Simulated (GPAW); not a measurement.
# HfGe (P-6m2) in GPAW: notebook

One crystal, HfGe, is run at these levels: LDA+U; tasks: single point.

All numbers are computed with GPAW 26.7.0; they aren't measurements. Logs are shortened: lines on timing, memory, paths and dates and some standing lists are left out, and cuts for length are marked. The log counts tension as positive stress, the text compression.

### 1 The structure

It takes space group P-6m2 (No. 187, hexagonal). The conventional cell has a = 3.934 Å, b = 3.934 Å, c = 3.510 Å, α = 90.00°, β = 90.00°, γ = 120.00°. Hf (site symmetry -6m2) is surrounded by 3 Ge at 2.27 Å. Ge (site symmetry -6m2) has 3 Hf at 2.27 Å as nearest neighbours.

The cell was built by a generator and needn't be a form met in nature.

### 2 Single point, LDA+U

run.py reads:

```python
from ase.dft.bandgap import bandgap
from ase.io import read, write
from ase.units import GPa
from gpaw import GPAW, PW

atoms = read('POSCAR')

calc = GPAW(mode=PW(600),
            xc='LDA',
            kpts={'size': (8, 8, 8), 'gamma': True},
            occupations={'name': 'fermi-dirac', 'width': 0.05},
            setups={'Hf': ':d,3.0'},
            nbands=18,
            convergence={'density': 1e-05, 'energy': 1e-05},
            maxiter=150,
            txt='gpaw.txt')
atoms.calc = calc
energy = atoms.get_potential_energy()
forces = atoms.get_forces()
stress = atoms.get_stress()
calc.write('gs.gpw')
write('result.traj', atoms)
print(f'Energy: {energy:.6f} eV')
print('Forces (eV/A):')
print(forces.round(4))
print('Stress (GPa):', (stress / GPa).round(3))
print('Fermi level:', round(calc.get_fermi_level(), 4), 'eV')
print(f'Gap: {bandgap(calc)[0]:.4f} eV, direct: {bandgap(calc, direct=True)[0]:.4f} eV')
```

POSCAR reads:

```
HfGe
1.0
    3.9335093854      0.0000000000      0.0000000000
   -1.9667546927      3.4065190538      0.0000000000
    0.0000000000      0.0000000000      3.5096193900
Hf Ge
1 1
Direct
    0.0000000000      0.0000000000      0.5000000000
    0.3333333333      0.6666666667      0.5000000000
```

Potentials or basis: the program's PAW data sets (release 1.2.1) made for this functional, pw.

Launch:

```sh
$ OMP_NUM_THREADS=1 python run.py
```

gpaw.txt:

```text
__  _  _
 | _ |_)|_||  |
 |__||  | ||/\| - 26.7.0

Input parameters:
  mode=PW(ecut=600.0),
  convergence={'density': 1e-05, 'energy': 1e-05},
  kpts=MonkhorstPack(size=(8, 8, 8), gamma=True),
  maxiter=150,
  nbands=18,
  occupations=Occupations(name='fermi-dirac', width=0.05),
  setups={'Hf': ':d,3.0'},
  xc=XC(name='LDA')

Diagonalizing LCAO Hamiltonian
Converting LCAO to pw mode

         Ge
       Hf

Atoms  # Å, Bohr magnetons
|   | symbol |         x |        y |        z |    initial magnetic moments |
|---|--------|-----------|----------|----------|-----------------------------|
| 0 |     Hf |  0.000000 | 0.000000 | 1.754810 | ( 0.0000,  0.0000,  0.0000) |
| 1 |     Ge | -0.000000 | 2.271013 | 1.754810 | ( 0.0000,  0.0000,  0.0000) |

Unit cell  # Å
| periodic |         x |        y |        z |  lengths |     angles |
|----------|-----------|----------|----------|----------|------------|
|      yes |  3.933509 | 0.000000 | 0.000000 | 3.933509 |  90.000000 |
|      yes | -1.966755 | 3.406519 | 0.000000 | 3.933509 |  90.000000 |
|      yes |  0.000000 | 0.000000 | 3.509619 | 3.509619 | 120.000000 |

Number of symmetries: 12
Symmetry operations  # r_c * U_cc + t_c -> r_c
|    | kind |            matrix            |
|----|------|------------------------------|
|  0 |  σ   |  1, 1, 0,  0,-1, 0,  0, 0, 1 |
|  1 |  C2  |  1, 1, 0,  0,-1, 0,  0, 0,-1 |
|  2 |  E   |  1, 0, 0,  0, 1, 0,  0, 0, 1 |
|  3 |  σ   |  1, 0, 0,  0, 1, 0,  0, 0,-1 |
|  4 |  C3  |  0, 1, 0, -1,-1, 0,  0, 0, 1 |
|  5 |  S3  |  0, 1, 0, -1,-1, 0,  0, 0,-1 |
|  6 |  σ   |  0,-1, 0, -1, 0, 0,  0, 0, 1 |
|  7 |  C2  |  0,-1, 0, -1, 0, 0,  0, 0,-1 |
|  8 |  σ   | -1, 0, 0,  1, 1, 0,  0, 0, 1 |
|  9 |  C2  | -1, 0, 0,  1, 1, 0,  0, 0,-1 |
| 10 |  C3  | -1,-1, 0,  1, 0, 0,  0, 0, 1 |
| 11 |  S3  | -1,-1, 0,  1, 0, 0,  0, 0,-1 |

BZ-sampling:
  Number of BZ points: 512
  Number of IBZ points: 50

  Monkhorst-Pack size: [8, 8, 8]
  Monkhorst-Pack shift: [0.0625, 0.0625, 0.0625]

K-points  # in reciprocal-cell coordinates
|     |                                coordinates |     weight |
|-----|--------------------------------------------|------------|
|   0 | (  0.00000000,   0.00000000,   0.00000000) | 0.00195312 |
|   1 | (  0.00000000,   0.00000000,   0.12500000) | 0.00390625 |
|   2 | (  0.00000000,   0.00000000,   0.25000000) | 0.00390625 |
|   3 | (  0.00000000,   0.00000000,   0.37500000) | 0.00390625 |
|   4 | (  0.00000000,   0.00000000,   0.50000000) | 0.00195312 |
|   5 | (  0.12500000,   0.00000000,   0.00000000) | 0.01171875 |
|   6 | (  0.12500000,   0.00000000,   0.12500000) | 0.02343750 |
|   7 | (  0.12500000,   0.00000000,   0.25000000) | 0.02343750 |
|   8 | (  0.12500000,   0.00000000,   0.37500000) | 0.02343750 |
|   9 | (  0.12500000,   0.00000000,   0.50000000) | 0.01171875 |
| ... |                                            |            |
|  49 | (  0.50000000,   0.50000000,   0.50000000) | 0.00585938 |

Plane wave coefficients: 1594
Cutoff: 600.0 eV

Spin-components: 1 (collinear spins)
Bands:           18
Projectors:      11
Spin-degeneracy: 2
Datatype:        complex128

Parallelization:
  kpt:    1
  domain: 1
  band:   1

Density:
  Valence electrons: 16.0
  Components: 1
  Grid points: [24 24 20]
  Charge: 0.0  # |e|

Potential:
  Grid points: [24 24 20]

species:
  Hf:
    name:    Hafnium
    Z:       72.0
    valence: 12
    core:    60
    charge:  0.0  # [|e|]
    Hubbard: {U: 3.0,  # eV
              l: 2,
              scale: True}
    compensation charges:
      type: gauss
      rc: 0.41  # [Å]
      lmax: 2
    cutoffs:
      filter: 2.36  # [Å]
      core: 4.02  # [Å]
    projectors
    | kind |    occ | energy [eV] | rcut [Å] |
    |------|--------|-------------|----------|
    |   5s |  2.000 |     -66.988 |    1.397 |
    |   6s |  2.000 |      -5.250 |    1.397 |
    |   5p |  6.000 |     -35.740 |    1.307 |
    |   6p |  0.000 |      -1.470 |    1.307 |
    |   5d |  2.000 |      -2.880 |    1.334 |
    |    d |        |      24.331 |    1.334 |

    Using partial waves for Hf as LCAO basis

  Ge:
    name:    Germanium
    Z:       32.0
    valence: 4
    core:    28
    charge:  0.0  # [|e|]
    compensation charges:
      type: gauss
      rc: 0.32  # [Å]
      lmax: 2
    cutoffs:
      filter: 1.77  # [Å]
      core: 3.42  # [Å]
    projectors
    | kind |    occ | energy [eV] | rcut [Å] |
    |------|--------|-------------|----------|
    |   4s |  2.000 |     -11.940 |    1.005 |
    |   4p |  2.000 |      -4.047 |    1.005 |
    |    s |        |      15.272 |    1.005 |
    |    p |        |      23.164 |    1.005 |
    |    d |        |       0.000 |    1.005 |

    Using partial waves for Ge as LCAO basis

Reference energy: -466659.146203  # eV

eigensolver:
  PPCG
  Converge bands: occupied
  niter=2

density mixing:
  MSR1-Mixer
  Pratt-step length: 0.05
  Maximum mixing coefficient: 0.75
  Old densities: 10
  SVD Regularization: 0.005
  Good broyden scale: 1.0
  Trust region scale: 1.0
  Backstep threshold: 4.0
  History deletion threshold: 6.0
  Fourier metric: weight=20.0, sigma=0.015

occupation numbers:
  Fermi-Dirac:
    width: 0.0500  # eV

poisson solver:
  ecut: 4800.0  # eV

xc functional:
  name: None

convergence criteria:
- Maximum integral of absolute [dens]ity change: 1e-05 electrons / valence electron
- Maximum [total energy] change in last 3 cyles: 1e-05 eV / valence electron
- Maximum integral of absolute [eigenst]ate change: 4e-08 eV^2 / valence electron
maximum number of iterations: 150

SCF iterations
|iter     | |      energy | eigst |  dens |
|---------|-|-------------|-------|-------|
|iter:   1| |   -7.822610 | -0.04 |       |
|iter:   2| |   -7.613779 | -2.11 | -0.91 |
|iter:   3| |   -7.015026 | -0.98 | -0.96 |
|iter:   4| |   -7.058362 | -2.98 | -1.66 |
|iter:   5| |   -7.083996 | -3.29 | -1.95 |
|iter:   6| |   -7.085163 | -4.65 | -2.66 |
|iter:   7| |   -7.085215 | -6.41 | -3.23 |
|iter:   8| |   -7.085241c| -6.81 | -3.69 |
|iter:   9| |   -7.085240c| -7.72c| -4.39 |
|iter:  10| |   -7.085240c| -7.70c| -4.94 |
|iter:  11| |   -7.085240c| -8.35c| -5.53c|

Converged in 11 steps
Energy contributions relative to reference atoms: (reference = -466659.146203)

Energy contributions:
  Kinetic:          73.751287
  Coulomb:         -63.216387
  Zero:             -0.450674
  External:          0.000000
  Xc:              -17.164056
  Entropy:          -0.010821
  Spinorbit:         0.000000
  ----------------------------
  Free energy:      -7.090651
  Extrapolated:     -7.085240

dipole moment: (-8.388084, -11.648144, 0.000096)  # |e|*Ang

Fermi level: 6.901
Eigenvalues  # (at kpt = [0.000, 0.000, 0.000])
| band index |      eig [eV] | occ [0-2] |
|------------|---------------|-----------|
|          0 |       -55.532 |     2.000 |
|          1 |       -24.493 |     2.000 |
|          2 |       -24.479 |     2.000 |
|          3 |       -24.479 |     2.000 |
|          4 |        -3.481 |     2.000 |
|          5 |         4.165 |     2.000 |
[... 8 lines left out ...]
|         14 |        16.270 |     0.000 |
|         15 |        19.172 |     0.000 |
|        ... |               |           |
|         17 |        22.061 |     0.000 |

No gap
No difference between direct/indirect transitions

Forces  # eV/Ang
|       x |       y |       z |
|---------|---------|---------|
| 0.00000 | 0.00000 | 0.00000 |  # Hf   0
| 0.00000 | 0.00000 | 0.00000 |  # Ge   1

Stress tensor  # eV/Ang^3
|         x |         y |        z |
|-----------|-----------|----------|
| -0.372829 |  0.000000 | 0.000000 |
|  0.000000 | -0.372829 | 0.000000 |
|  0.000000 |  0.000000 | 0.069884 |

# Writing to gs.gpw (mode='')
```

It took 27 s on 1 thread of Arm Neoverse V1, shared host; peak memory 0.17 GiB.

Results:

```yaml
Free_energy: -7.0907 eV
Pressure: 36.1 GPa
Band_gap_on_the_k_mesh: none (metal or under the smearing width)
```

Stress tensor (GPa, compression positive):
```
 59.73   0.00   0.00
  0.00  59.73   0.00
  0.00   0.00 -11.20
```

Caveat: the pressure on the cell as given is tens of GPa; U without spin polarisation on a metal has little footing; the U is typed as a test and isn't derived for this compound.

### 3 Single point, LDA+U

Edit run.py of step 2 so:

```diff
@@ -11,3 +11,3 @@
             occupations={'name': 'fermi-dirac', 'width': 0.05},
-            setups={'Hf': ':d,3.0'},
+            setups={'Hf': ':d,4.0'},
             nbands=18,
```

POSCAR is that of step 2.

Potentials or basis: the program's PAW data sets (release 1.2.1) made for this functional, pw.

Launch:

```sh
$ OMP_NUM_THREADS=1 python run.py
```

gpaw.txt:

```text
__  _  _
 | _ |_)|_||  |
 |__||  | ||/\| - 26.7.0

Input parameters:
  mode=PW(ecut=600.0),
  convergence={'density': 1e-05, 'energy': 1e-05},
  kpts=MonkhorstPack(size=(8, 8, 8), gamma=True),
  maxiter=150,
  nbands=18,
  occupations=Occupations(name='fermi-dirac', width=0.05),
  setups={'Hf': ':d,4.0'},
  xc=XC(name='LDA')

Diagonalizing LCAO Hamiltonian
Converting LCAO to pw mode

         Ge
       Hf

Atoms  # Å, Bohr magnetons
|   | symbol |         x |        y |        z |    initial magnetic moments |
|---|--------|-----------|----------|----------|-----------------------------|
| 0 |     Hf |  0.000000 | 0.000000 | 1.754810 | ( 0.0000,  0.0000,  0.0000) |
| 1 |     Ge | -0.000000 | 2.271013 | 1.754810 | ( 0.0000,  0.0000,  0.0000) |

Unit cell  # Å
| periodic |         x |        y |        z |  lengths |     angles |
|----------|-----------|----------|----------|----------|------------|
|      yes |  3.933509 | 0.000000 | 0.000000 | 3.933509 |  90.000000 |
|      yes | -1.966755 | 3.406519 | 0.000000 | 3.933509 |  90.000000 |
|      yes |  0.000000 | 0.000000 | 3.509619 | 3.509619 | 120.000000 |

Number of symmetries: 12
Symmetry operations  # r_c * U_cc + t_c -> r_c
|    | kind |            matrix            |
|----|------|------------------------------|
|  0 |  σ   |  1, 1, 0,  0,-1, 0,  0, 0, 1 |
|  1 |  C2  |  1, 1, 0,  0,-1, 0,  0, 0,-1 |
|  2 |  E   |  1, 0, 0,  0, 1, 0,  0, 0, 1 |
|  3 |  σ   |  1, 0, 0,  0, 1, 0,  0, 0,-1 |
|  4 |  C3  |  0, 1, 0, -1,-1, 0,  0, 0, 1 |
|  5 |  S3  |  0, 1, 0, -1,-1, 0,  0, 0,-1 |
|  6 |  σ   |  0,-1, 0, -1, 0, 0,  0, 0, 1 |
|  7 |  C2  |  0,-1, 0, -1, 0, 0,  0, 0,-1 |
|  8 |  σ   | -1, 0, 0,  1, 1, 0,  0, 0, 1 |
|  9 |  C2  | -1, 0, 0,  1, 1, 0,  0, 0,-1 |
| 10 |  C3  | -1,-1, 0,  1, 0, 0,  0, 0, 1 |
| 11 |  S3  | -1,-1, 0,  1, 0, 0,  0, 0,-1 |

BZ-sampling:
  Number of BZ points: 512
  Number of IBZ points: 50

  Monkhorst-Pack size: [8, 8, 8]
  Monkhorst-Pack shift: [0.0625, 0.0625, 0.0625]

K-points  # in reciprocal-cell coordinates
|     |                                coordinates |     weight |
|-----|--------------------------------------------|------------|
|   0 | (  0.00000000,   0.00000000,   0.00000000) | 0.00195312 |
|   1 | (  0.00000000,   0.00000000,   0.12500000) | 0.00390625 |
|   2 | (  0.00000000,   0.00000000,   0.25000000) | 0.00390625 |
|   3 | (  0.00000000,   0.00000000,   0.37500000) | 0.00390625 |
|   4 | (  0.00000000,   0.00000000,   0.50000000) | 0.00195312 |
|   5 | (  0.12500000,   0.00000000,   0.00000000) | 0.01171875 |
|   6 | (  0.12500000,   0.00000000,   0.12500000) | 0.02343750 |
|   7 | (  0.12500000,   0.00000000,   0.25000000) | 0.02343750 |
|   8 | (  0.12500000,   0.00000000,   0.37500000) | 0.02343750 |
|   9 | (  0.12500000,   0.00000000,   0.50000000) | 0.01171875 |
| ... |                                            |            |
|  49 | (  0.50000000,   0.50000000,   0.50000000) | 0.00585938 |

Plane wave coefficients: 1594
Cutoff: 600.0 eV

Spin-components: 1 (collinear spins)
Bands:           18
Projectors:      11
Spin-degeneracy: 2
Datatype:        complex128

Parallelization:
  kpt:    1
  domain: 1
  band:   1

Density:
  Valence electrons: 16.0
  Components: 1
  Grid points: [24 24 20]
  Charge: 0.0  # |e|

Potential:
  Grid points: [24 24 20]

species:
  Hf:
    name:    Hafnium
    Z:       72.0
    valence: 12
    core:    60
    charge:  0.0  # [|e|]
    Hubbard: {U: 4.0,  # eV
              l: 2,
              scale: True}
    compensation charges:
      type: gauss
      rc: 0.41  # [Å]
      lmax: 2
    cutoffs:
      filter: 2.36  # [Å]
      core: 4.02  # [Å]
    projectors
    | kind |    occ | energy [eV] | rcut [Å] |
    |------|--------|-------------|----------|
    |   5s |  2.000 |     -66.988 |    1.397 |
    |   6s |  2.000 |      -5.250 |    1.397 |
    |   5p |  6.000 |     -35.740 |    1.307 |
    |   6p |  0.000 |      -1.470 |    1.307 |
    |   5d |  2.000 |      -2.880 |    1.334 |
    |    d |        |      24.331 |    1.334 |

    Using partial waves for Hf as LCAO basis

  Ge:
    name:    Germanium
    Z:       32.0
    valence: 4
    core:    28
    charge:  0.0  # [|e|]
    compensation charges:
      type: gauss
      rc: 0.32  # [Å]
      lmax: 2
    cutoffs:
      filter: 1.77  # [Å]
      core: 3.42  # [Å]
    projectors
    | kind |    occ | energy [eV] | rcut [Å] |
    |------|--------|-------------|----------|
    |   4s |  2.000 |     -11.940 |    1.005 |
    |   4p |  2.000 |      -4.047 |    1.005 |
    |    s |        |      15.272 |    1.005 |
    |    p |        |      23.164 |    1.005 |
    |    d |        |       0.000 |    1.005 |

    Using partial waves for Ge as LCAO basis

Reference energy: -466659.146203  # eV

eigensolver:
  PPCG
  Converge bands: occupied
  niter=2

density mixing:
  MSR1-Mixer
  Pratt-step length: 0.05
  Maximum mixing coefficient: 0.75
  Old densities: 10
  SVD Regularization: 0.005
  Good broyden scale: 1.0
  Trust region scale: 1.0
  Backstep threshold: 4.0
  History deletion threshold: 6.0
  Fourier metric: weight=20.0, sigma=0.015

occupation numbers:
  Fermi-Dirac:
    width: 0.0500  # eV

poisson solver:
  ecut: 4800.0  # eV

xc functional:
  name: None

convergence criteria:
- Maximum integral of absolute [dens]ity change: 1e-05 electrons / valence electron
- Maximum [total energy] change in last 3 cyles: 1e-05 eV / valence electron
- Maximum integral of absolute [eigenst]ate change: 4e-08 eV^2 / valence electron
maximum number of iterations: 150

SCF iterations
|iter     | |      energy | eigst |  dens |
|---------|-|-------------|-------|-------|
|iter:   1| |   -7.028050 | -0.02 |       |
|iter:   2| |   -6.794776 | -2.08 | -0.89 |
|iter:   3| |   -6.131086 | -0.89 | -0.94 |
|iter:   4| |   -6.194853 | -2.90 | -1.64 |
|iter:   5| |   -6.236870 | -2.94 | -1.91 |
|iter:   6| |   -6.238789 | -4.28 | -2.56 |
|iter:   7| |   -6.238900 | -5.69 | -3.14 |
|iter:   8| |   -6.238914c| -6.41 | -3.72 |
|iter:   9| |   -6.238914c| -7.74c| -4.45 |
|iter:  10| |   -6.238914c| -8.47c| -5.16c|

Converged in 10 steps
Energy contributions relative to reference atoms: (reference = -466659.146203)

Energy contributions:
  Kinetic:          74.765844
  Coulomb:         -64.216515
  Zero:             -0.439366
  External:          0.000000
  Xc:              -16.344505
  Entropy:          -0.008743
  Spinorbit:         0.000000
  ----------------------------
  Free energy:      -6.243285
  Extrapolated:     -6.238914

dipole moment: (-8.384771, -11.659577, 0.000096)  # |e|*Ang

Fermi level: 7.039
Eigenvalues  # (at kpt = [0.000, 0.000, 0.000])
| band index |      eig [eV] | occ [0-2] |
|------------|---------------|-----------|
|          0 |       -55.666 |     2.000 |
|          1 |       -24.639 |     2.000 |
|          2 |       -24.587 |     2.000 |
|          3 |       -24.587 |     2.000 |
|          4 |        -3.450 |     2.000 |
|          5 |         4.215 |     2.000 |
[... 8 lines left out ...]
|         14 |        16.288 |     0.000 |
|         15 |        19.209 |     0.000 |
|        ... |               |           |
|         17 |        22.175 |     0.000 |

No gap
No difference between direct/indirect transitions

Forces  # eV/Ang
|       x |       y |       z |
|---------|---------|---------|
| 0.00000 | 0.00000 | 0.00000 |  # Hf   0
| 0.00000 | 0.00000 | 0.00000 |  # Ge   1

Stress tensor  # eV/Ang^3
|         x |         y |        z |
|-----------|-----------|----------|
| -0.387052 |  0.000000 | 0.000000 |
|  0.000000 | -0.387052 | 0.000000 |
|  0.000000 |  0.000000 | 0.067188 |

# Writing to gs.gpw (mode='')
```

stdout:

```text
Energy: -6.238914 eV
Forces (eV/A):
[[0. 0. 0.]
 [0. 0. 0.]]
Stress (GPa): [-62.013 -62.013  10.765   0.      0.      0.   ]
Fermi level: 7.0387 eV
Gap: 0.0000 eV, direct: 0.0000 eV
```

It took 26 s on 1 thread of Arm Neoverse V1, shared host; peak memory 0.17 GiB.

What came out:

```
Free energy            : -6.2433 eV
Pressure               : 37.8 GPa
Band gap on the k mesh : none (metal or under the smearing width)
```

Stress tensor (GPa, compression positive):
```
 62.01   0.00   0.00
  0.00  62.01   0.00
  0.00   0.00 -10.76
```

Levels at points of the mesh, in eV from the Fermi level:
```csv
k point,band 4,band 5,band 6,band 7,band 8,band 9,band 10,band 11,band 12,band 13
"(0.00, 0.00, 0.00)",-31.63,-10.49,-2.82,-2.82,-1.53,2.16,4.28,4.28,4.73,7.24
"(0.00, 0.00, 0.50)",-31.61,-9.37,-3.62,-2.41,-2.41,2.23,2.23,4.98,6.35,6.90
"(0.50, 0.50, 0.00)",-31.67,-8.68,-4.22,-1.08,-0.37,0.59,1.31,3.06,3.88,7.00
"(0.50, 0.50, 0.50)",-31.65,-7.69,-3.34,-2.75,0.22,0.90,1.42,1.71,4.01,5.20
```

Caveat: the pressure on the cell as given is tens of GPa; U without spin polarisation on a metal has little footing; the U is typed as a test and isn't derived for this compound.

[end of part 1 of 2]
